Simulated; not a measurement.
# Si216Ni defect cell: relaxing the atoms, part 2 of 2


DFT PBE, scalar-relativistic, plane waves, PAW. Earlier steps stand in the parts before.

### 3 Relaxing the atoms

input.yaml

```yaml
crystal:
  lattice:
    - [16.293, 0.0, 0.0]
    - [0.0, 16.293, 0.0]
    - [0.0, 0.0, 16.293]
  atoms:
    - { symbol: Ni, position: [0.20833333, 0.20833333, 0.20833333] }
    - { symbol: Si, position: [0.33333333, 0.16666667, 0.16666667] }
    - { symbol: Si, position: [0.16666667, 0.33333333, 0.16666667] }
    - { symbol: Si, position: [0.16666667, 0.16666667, 0.33333333] }
    - { symbol: Si, position: [0.08333333, 0.25, 0.25] }
    - { symbol: Si, position: [0.25, 0.08333333, 0.25] }
    - { symbol: Si, position: [0.25, 0.25, 0.08333333] }
    - { symbol: Si, position: [0.33333333, 0.33333333, 0.33333333] }
    - { symbol: Si, position: [0.0, 0.16666667, 0.16666667] }
    - { symbol: Si, position: [0.16666667, 0.0, 0.16666667] }
    - { symbol: Si, position: [0.16666667, 0.16666667, 0.0] }
    - { symbol: Si, position: [0.08333333, 0.08333333, 0.08333333] }
    - { symbol: Si, position: [0.41666667, 0.25, 0.25] }
    - { symbol: Si, position: [0.25, 0.41666667, 0.25] }
    - { symbol: Si, position: [0.25, 0.25, 0.41666667] }
    - { symbol: Si, position: [0.0, 0.33333333, 0.33333333] }
    - { symbol: Si, position: [0.33333333, 0.0, 0.33333333] }
    - { symbol: Si, position: [0.33333333, 0.33333333, 0.0] }
    - { symbol: Si, position: [0.08333333, 0.08333333, 0.41666667] }
    - { symbol: Si, position: [0.08333333, 0.41666667, 0.08333333] }
    - { symbol: Si, position: [0.41666667, 0.08333333, 0.08333333] }
    - { symbol: Si, position: [0.0, 0.0, 0.33333333] }
    - { symbol: Si, position: [0.0, 0.33333333, 0.0] }
    - { symbol: Si, position: [0.33333333, 0.0, 0.0] }
    - { symbol: Si, position: [0.33333333, 0.16666667, 0.5] }
    - { symbol: Si, position: [0.33333333, 0.5, 0.16666667] }
    - { symbol: Si, position: [0.16666667, 0.33333333, 0.5] }
    - { symbol: Si, position: [0.5, 0.33333333, 0.16666667] }
    - { symbol: Si, position: [0.16666667, 0.5, 0.33333333] }
    - { symbol: Si, position: [0.5, 0.16666667, 0.33333333] }
    - { symbol: Si, position: [0.08333333, 0.41666667, 0.41666667] }
    - { symbol: Si, position: [0.41666667, 0.08333333, 0.41666667] }
    - { symbol: Si, position: [0.41666667, 0.41666667, 0.08333333] }
    - { symbol: Si, position: [0.08333333, 0.25, 0.91666667] }
    - { symbol: Si, position: [0.08333333, 0.91666667, 0.25] }
    - { symbol: Si, position: [0.25, 0.08333333, 0.91666667] }
    - { symbol: Si, position: [0.91666667, 0.08333333, 0.25] }
    - { symbol: Si, position: [0.25, 0.91666667, 0.08333333] }
    - { symbol: Si, position: [0.91666667, 0.25, 0.08333333] }
    - { symbol: Si, position: [0.0, 0.0, 0.0] }
    - { symbol: Si, position: [0.0, 0.16666667, 0.5] }
    - { symbol: Si, position: [0.0, 0.5, 0.16666667] }
    - { symbol: Si, position: [0.16666667, 0.0, 0.5] }
    - { symbol: Si, position: [0.5, 0.0, 0.16666667] }
    - { symbol: Si, position: [0.16666667, 0.5, 0.0] }
    - { symbol: Si, position: [0.5, 0.16666667, 0.0] }
    - { symbol: Si, position: [0.41666667, 0.41666667, 0.41666667] }
    - { symbol: Si, position: [0.41666667, 0.25, 0.91666667] }
    - { symbol: Si, position: [0.41666667, 0.91666667, 0.25] }
    - { symbol: Si, position: [0.25, 0.41666667, 0.91666667] }
    - { symbol: Si, position: [0.91666667, 0.41666667, 0.25] }
    - { symbol: Si, position: [0.25, 0.91666667, 0.41666667] }
    - { symbol: Si, position: [0.91666667, 0.25, 0.41666667] }
    - { symbol: Si, position: [0.33333333, 0.16666667, 0.83333333] }
    - { symbol: Si, position: [0.33333333, 0.83333333, 0.16666667] }
    - { symbol: Si, position: [0.16666667, 0.33333333, 0.83333333] }
    - { symbol: Si, position: [0.83333333, 0.33333333, 0.16666667] }
    - { symbol: Si, position: [0.16666667, 0.83333333, 0.33333333] }
    - { symbol: Si, position: [0.83333333, 0.16666667, 0.33333333] }
    - { symbol: Si, position: [0.08333333, 0.25, 0.58333333] }
    - { symbol: Si, position: [0.08333333, 0.58333333, 0.25] }
    - { symbol: Si, position: [0.25, 0.08333333, 0.58333333] }
    - { symbol: Si, position: [0.58333333, 0.08333333, 0.25] }
    - { symbol: Si, position: [0.25, 0.58333333, 0.08333333] }
    - { symbol: Si, position: [0.58333333, 0.25, 0.08333333] }
    - { symbol: Si, position: [0.0, 0.16666667, 0.83333333] }
    - { symbol: Si, position: [0.0, 0.83333333, 0.16666667] }
    - { symbol: Si, position: [0.33333333, 0.5, 0.5] }
    - { symbol: Si, position: [0.16666667, 0.0, 0.83333333] }
    - { symbol: Si, position: [0.5, 0.33333333, 0.5] }
    - { symbol: Si, position: [0.83333333, 0.0, 0.16666667] }
    - { symbol: Si, position: [0.16666667, 0.83333333, 0.0] }
    - { symbol: Si, position: [0.5, 0.5, 0.33333333] }
    - { symbol: Si, position: [0.83333333, 0.16666667, 0.0] }
    - { symbol: Si, position: [0.08333333, 0.91666667, 0.91666667] }
    - { symbol: Si, position: [0.41666667, 0.25, 0.58333333] }
    - { symbol: Si, position: [0.41666667, 0.58333333, 0.25] }
    - { symbol: Si, position: [0.25, 0.41666667, 0.58333333] }
    - { symbol: Si, position: [0.58333333, 0.41666667, 0.25] }
    - { symbol: Si, position: [0.91666667, 0.08333333, 0.91666667] }
    - { symbol: Si, position: [0.25, 0.58333333, 0.41666667] }
    - { symbol: Si, position: [0.58333333, 0.25, 0.41666667] }
    - { symbol: Si, position: [0.91666667, 0.91666667, 0.08333333] }
    - { symbol: Si, position: [0.0, 0.5, 0.5] }
    - { symbol: Si, position: [0.66666667, 0.16666667, 0.16666667] }
    - { symbol: Si, position: [0.16666667, 0.66666667, 0.16666667] }
    - { symbol: Si, position: [0.5, 0.0, 0.5] }
    - { symbol: Si, position: [0.16666667, 0.16666667, 0.66666667] }
    - { symbol: Si, position: [0.5, 0.5, 0.0] }
    - { symbol: Si, position: [0.41666667, 0.91666667, 0.91666667] }
    - { symbol: Si, position: [0.75, 0.25, 0.25] }
    - { symbol: Si, position: [0.25, 0.75, 0.25] }
    - { symbol: Si, position: [0.91666667, 0.41666667, 0.91666667] }
    - { symbol: Si, position: [0.25, 0.25, 0.75] }
    - { symbol: Si, position: [0.91666667, 0.91666667, 0.41666667] }
    - { symbol: Si, position: [0.33333333, 0.33333333, 0.66666667] }
    - { symbol: Si, position: [0.33333333, 0.66666667, 0.33333333] }
    - { symbol: Si, position: [0.66666667, 0.33333333, 0.33333333] }
    - { symbol: Si, position: [0.33333333, 0.5, 0.83333333] }
    - { symbol: Si, position: [0.33333333, 0.83333333, 0.5] }
    - { symbol: Si, position: [0.5, 0.33333333, 0.83333333] }
    - { symbol: Si, position: [0.83333333, 0.33333333, 0.5] }
    - { symbol: Si, position: [0.5, 0.83333333, 0.33333333] }
    - { symbol: Si, position: [0.83333333, 0.5, 0.33333333] }
    - { symbol: Si, position: [0.08333333, 0.08333333, 0.75] }
    - { symbol: Si, position: [0.08333333, 0.75, 0.08333333] }
    - { symbol: Si, position: [0.75, 0.08333333, 0.08333333] }
    - { symbol: Si, position: [0.08333333, 0.58333333, 0.91666667] }
    - { symbol: Si, position: [0.08333333, 0.91666667, 0.58333333] }
    - { symbol: Si, position: [0.58333333, 0.08333333, 0.91666667] }
    - { symbol: Si, position: [0.91666667, 0.08333333, 0.58333333] }
    - { symbol: Si, position: [0.58333333, 0.91666667, 0.08333333] }
    - { symbol: Si, position: [0.91666667, 0.58333333, 0.08333333] }
    - { symbol: Si, position: [0.0, 0.33333333, 0.66666667] }
    - { symbol: Si, position: [0.0, 0.66666667, 0.33333333] }
    - { symbol: Si, position: [0.33333333, 0.0, 0.66666667] }
    - { symbol: Si, position: [0.33333333, 0.66666667, 0.0] }
    - { symbol: Si, position: [0.66666667, 0.0, 0.33333333] }
    - { symbol: Si, position: [0.66666667, 0.33333333, 0.0] }
    - { symbol: Si, position: [0.0, 0.5, 0.83333333] }
    - { symbol: Si, position: [0.0, 0.83333333, 0.5] }
    - { symbol: Si, position: [0.5, 0.0, 0.83333333] }
    - { symbol: Si, position: [0.83333333, 0.0, 0.5] }
    - { symbol: Si, position: [0.5, 0.83333333, 0.0] }
    - { symbol: Si, position: [0.83333333, 0.5, 0.0] }
    - { symbol: Si, position: [0.08333333, 0.41666667, 0.75] }
    - { symbol: Si, position: [0.08333333, 0.75, 0.41666667] }
    - { symbol: Si, position: [0.41666667, 0.08333333, 0.75] }
    - { symbol: Si, position: [0.41666667, 0.75, 0.08333333] }
    - { symbol: Si, position: [0.75, 0.08333333, 0.41666667] }
    - { symbol: Si, position: [0.75, 0.41666667, 0.08333333] }
    - { symbol: Si, position: [0.41666667, 0.58333333, 0.91666667] }
    - { symbol: Si, position: [0.41666667, 0.91666667, 0.58333333] }
    - { symbol: Si, position: [0.58333333, 0.41666667, 0.91666667] }
    - { symbol: Si, position: [0.91666667, 0.41666667, 0.58333333] }
    - { symbol: Si, position: [0.58333333, 0.91666667, 0.41666667] }
    - { symbol: Si, position: [0.91666667, 0.58333333, 0.41666667] }
    - { symbol: Si, position: [0.0, 0.0, 0.66666667] }
    - { symbol: Si, position: [0.0, 0.66666667, 0.0] }
    - { symbol: Si, position: [0.66666667, 0.0, 0.0] }
    - { symbol: Si, position: [0.33333333, 0.83333333, 0.83333333] }
    - { symbol: Si, position: [0.66666667, 0.16666667, 0.5] }
    - { symbol: Si, position: [0.66666667, 0.5, 0.16666667] }
    - { symbol: Si, position: [0.16666667, 0.66666667, 0.5] }
    - { symbol: Si, position: [0.5, 0.66666667, 0.16666667] }
    - { symbol: Si, position: [0.83333333, 0.33333333, 0.83333333] }
    - { symbol: Si, position: [0.16666667, 0.5, 0.66666667] }
    - { symbol: Si, position: [0.5, 0.16666667, 0.66666667] }
    - { symbol: Si, position: [0.83333333, 0.83333333, 0.33333333] }
    - { symbol: Si, position: [0.41666667, 0.41666667, 0.75] }
    - { symbol: Si, position: [0.41666667, 0.75, 0.41666667] }
    - { symbol: Si, position: [0.75, 0.41666667, 0.41666667] }
    - { symbol: Si, position: [0.08333333, 0.58333333, 0.58333333] }
    - { symbol: Si, position: [0.75, 0.25, 0.91666667] }
    - { symbol: Si, position: [0.75, 0.91666667, 0.25] }
    - { symbol: Si, position: [0.25, 0.75, 0.91666667] }
    - { symbol: Si, position: [0.58333333, 0.08333333, 0.58333333] }
    - { symbol: Si, position: [0.91666667, 0.75, 0.25] }
    - { symbol: Si, position: [0.25, 0.91666667, 0.75] }
    - { symbol: Si, position: [0.58333333, 0.58333333, 0.08333333] }
    - { symbol: Si, position: [0.91666667, 0.25, 0.75] }
    - { symbol: Si, position: [0.0, 0.83333333, 0.83333333] }
    - { symbol: Si, position: [0.83333333, 0.0, 0.83333333] }
    - { symbol: Si, position: [0.83333333, 0.83333333, 0.0] }
    - { symbol: Si, position: [0.41666667, 0.58333333, 0.58333333] }
    - { symbol: Si, position: [0.58333333, 0.41666667, 0.58333333] }
    - { symbol: Si, position: [0.58333333, 0.58333333, 0.41666667] }
    - { symbol: Si, position: [0.66666667, 0.16666667, 0.83333333] }
    - { symbol: Si, position: [0.66666667, 0.83333333, 0.16666667] }
    - { symbol: Si, position: [0.16666667, 0.66666667, 0.83333333] }
    - { symbol: Si, position: [0.83333333, 0.66666667, 0.16666667] }
    - { symbol: Si, position: [0.16666667, 0.83333333, 0.66666667] }
    - { symbol: Si, position: [0.83333333, 0.16666667, 0.66666667] }
    - { symbol: Si, position: [0.75, 0.25, 0.58333333] }
    - { symbol: Si, position: [0.75, 0.58333333, 0.25] }
    - { symbol: Si, position: [0.25, 0.75, 0.58333333] }
    - { symbol: Si, position: [0.58333333, 0.75, 0.25] }
    - { symbol: Si, position: [0.25, 0.58333333, 0.75] }
    - { symbol: Si, position: [0.58333333, 0.25, 0.75] }
    - { symbol: Si, position: [0.66666667, 0.5, 0.5] }
    - { symbol: Si, position: [0.5, 0.66666667, 0.5] }
    - { symbol: Si, position: [0.5, 0.5, 0.66666667] }
    - { symbol: Si, position: [0.75, 0.91666667, 0.91666667] }
    - { symbol: Si, position: [0.91666667, 0.75, 0.91666667] }
    - { symbol: Si, position: [0.91666667, 0.91666667, 0.75] }
    - { symbol: Si, position: [0.33333333, 0.66666667, 0.66666667] }
    - { symbol: Si, position: [0.66666667, 0.33333333, 0.66666667] }
    - { symbol: Si, position: [0.66666667, 0.66666667, 0.33333333] }
    - { symbol: Si, position: [0.66666667, 0.5, 0.83333333] }
    - { symbol: Si, position: [0.66666667, 0.83333333, 0.5] }
    - { symbol: Si, position: [0.5, 0.66666667, 0.83333333] }
    - { symbol: Si, position: [0.83333333, 0.66666667, 0.5] }
    - { symbol: Si, position: [0.5, 0.83333333, 0.66666667] }
    - { symbol: Si, position: [0.83333333, 0.5, 0.66666667] }
    - { symbol: Si, position: [0.08333333, 0.75, 0.75] }
    - { symbol: Si, position: [0.75, 0.08333333, 0.75] }
    - { symbol: Si, position: [0.75, 0.75, 0.08333333] }
    - { symbol: Si, position: [0.75, 0.58333333, 0.91666667] }
    - { symbol: Si, position: [0.75, 0.91666667, 0.58333333] }
    - { symbol: Si, position: [0.58333333, 0.75, 0.91666667] }
    - { symbol: Si, position: [0.91666667, 0.75, 0.58333333] }
    - { symbol: Si, position: [0.58333333, 0.91666667, 0.75] }
    - { symbol: Si, position: [0.91666667, 0.58333333, 0.75] }
    - { symbol: Si, position: [0.0, 0.66666667, 0.66666667] }
    - { symbol: Si, position: [0.66666667, 0.0, 0.66666667] }
    - { symbol: Si, position: [0.66666667, 0.66666667, 0.0] }
    - { symbol: Si, position: [0.41666667, 0.75, 0.75] }
    - { symbol: Si, position: [0.75, 0.41666667, 0.75] }
    - { symbol: Si, position: [0.75, 0.75, 0.41666667] }
    - { symbol: Si, position: [0.66666667, 0.83333333, 0.83333333] }
    - { symbol: Si, position: [0.83333333, 0.66666667, 0.83333333] }
    - { symbol: Si, position: [0.83333333, 0.83333333, 0.66666667] }
    - { symbol: Si, position: [0.75, 0.58333333, 0.58333333] }
    - { symbol: Si, position: [0.58333333, 0.75, 0.58333333] }
    - { symbol: Si, position: [0.58333333, 0.58333333, 0.75] }
    - { symbol: Si, position: [0.66666667, 0.66666667, 0.66666667] }
    - { symbol: Si, position: [0.75, 0.75, 0.75] }
scf:
  occupations: { method: fixed }
output:
  forces: true
  stress: false
  eigenvalues: true
kpoints:
  mp_grid: { grid: [1, 1, 1] }
hamiltonian:
  xc: pbe
relax:
  f_tol: 0.01
  max_steps: 60
```

Run with:

```console
$ dft run input.yaml --threads 8 --pin off --max-ram 18432MiB --backend cpu --events-out ev --progress --plain --runs-dir out
```

The program printed (excerpt; [...] marks lines left out):

```text
Warning: RAYON_NUM_THREADS=8 ignored (pool sized by the plan → 8); use --threads N
[...]
Pseudopotentials: kind: paw
Pseudopotential: Ni, paw, valence charge 18, recommended cutoff 420 eV (normal), Ni.paw
Pseudopotential: Si, paw, valence charge 4, recommended cutoff 420 eV (normal), Si.paw
Functional definition: PBE
[...]
Crystal: 217 atoms, lattice volume = 4325.170 Å³
Basis set: ecut = 420 eV, 84727 PW (Γ), exchange–correlation on 240×240×240 points (8 copies of the dense FFT grid, shifted against one another)
Bands: 658, of which v1, the nominal top of the filled ones, is band 441 counted from 1 (440 counted from 0)
Symmetry: 12 space group operations
Space group: R-3m (ITA 166), of the structure as read, at distance tolerance 1.6e-4 Å
k-points: 1
[...]
SCF iter   1: F=—  HF=-143169.969440 eV  |F-HF|=—  |Δ(HF+E_count)|=         —  Δρ=1.42e-3  dr2=1.09e-1  ethr=1.77e-3  ⟨swp⟩=5.0  Hψ=2421  notcnv=0  defer=207
[...]
    - { symbol: Si, position: [0.6669071612359069, 0.6669071612359069, -9.272574255617764e-5] }
    - { symbol: Si, position: [0.41675939240922283, 0.74975950543076, 0.74975950543076] }
    - { symbol: Si, position: [0.74975950543076, 0.41675939240922283, 0.74975950543076] }
    - { symbol: Si, position: [0.74975950543076, 0.74975950543076, 0.41675939240922283] }
    - { symbol: Si, position: [0.6666554455664909, 0.8332910598384943, 0.8332910598384943] }
    - { symbol: Si, position: [0.8332910598384943, 0.6666554455664909, 0.8332910598384943] }
    - { symbol: Si, position: [0.8332910598384943, 0.8332910598384943, 0.6666554455664909] }
    - { symbol: Si, position: [0.7500112211001758, 0.5833756068281724, 0.5833756068281724] }
    - { symbol: Si, position: [0.5833756068281724, 0.7500112211001758, 0.5833756068281724] }
    - { symbol: Si, position: [0.5833756068281724, 0.5833756068281724, 0.7500112211001758] }
    - { symbol: Si, position: [0.6666902273465514, 0.6666902273465514, 0.6666902273465514] }
    - { symbol: Si, position: [0.7499764393201155, 0.7499764393201155, 0.7499764393201155] }
```

Wall time 2 min (8 threads of AMD EPYC 9R45 (Zen 5), shared host); peak memory 6.7 GiB.

Step by step:

| step | E - E(step 1) (eV/cell) | largest force component (eV/Å) |
| --- | --- | --- |
| 1 | 0.0000 | 1.1732 |
| 2 | -0.1985 | 0.4779 |
| 3 | -0.2407 | 0.0115 |
| 4 | -0.2407 | 0.0115 |
| 5 | -0.2410 | 0.0070 |

Step 1 is the start.

### 4 The runs side by side

What follows sums up all 2 parts.

```
step  energy above the lowest (eV)  gap on the mesh (eV)   time
   2                         0.000                  0.54   92 s
   3                         0.013                  0.56  2 min
```

**Reading.** The values hold for the settings typed; their convergence was not tested in this session.

The gaps are Kohn-Sham values of a semilocal functional, not quasiparticle or optical gaps. Such gaps usually fall short of the measured ones.
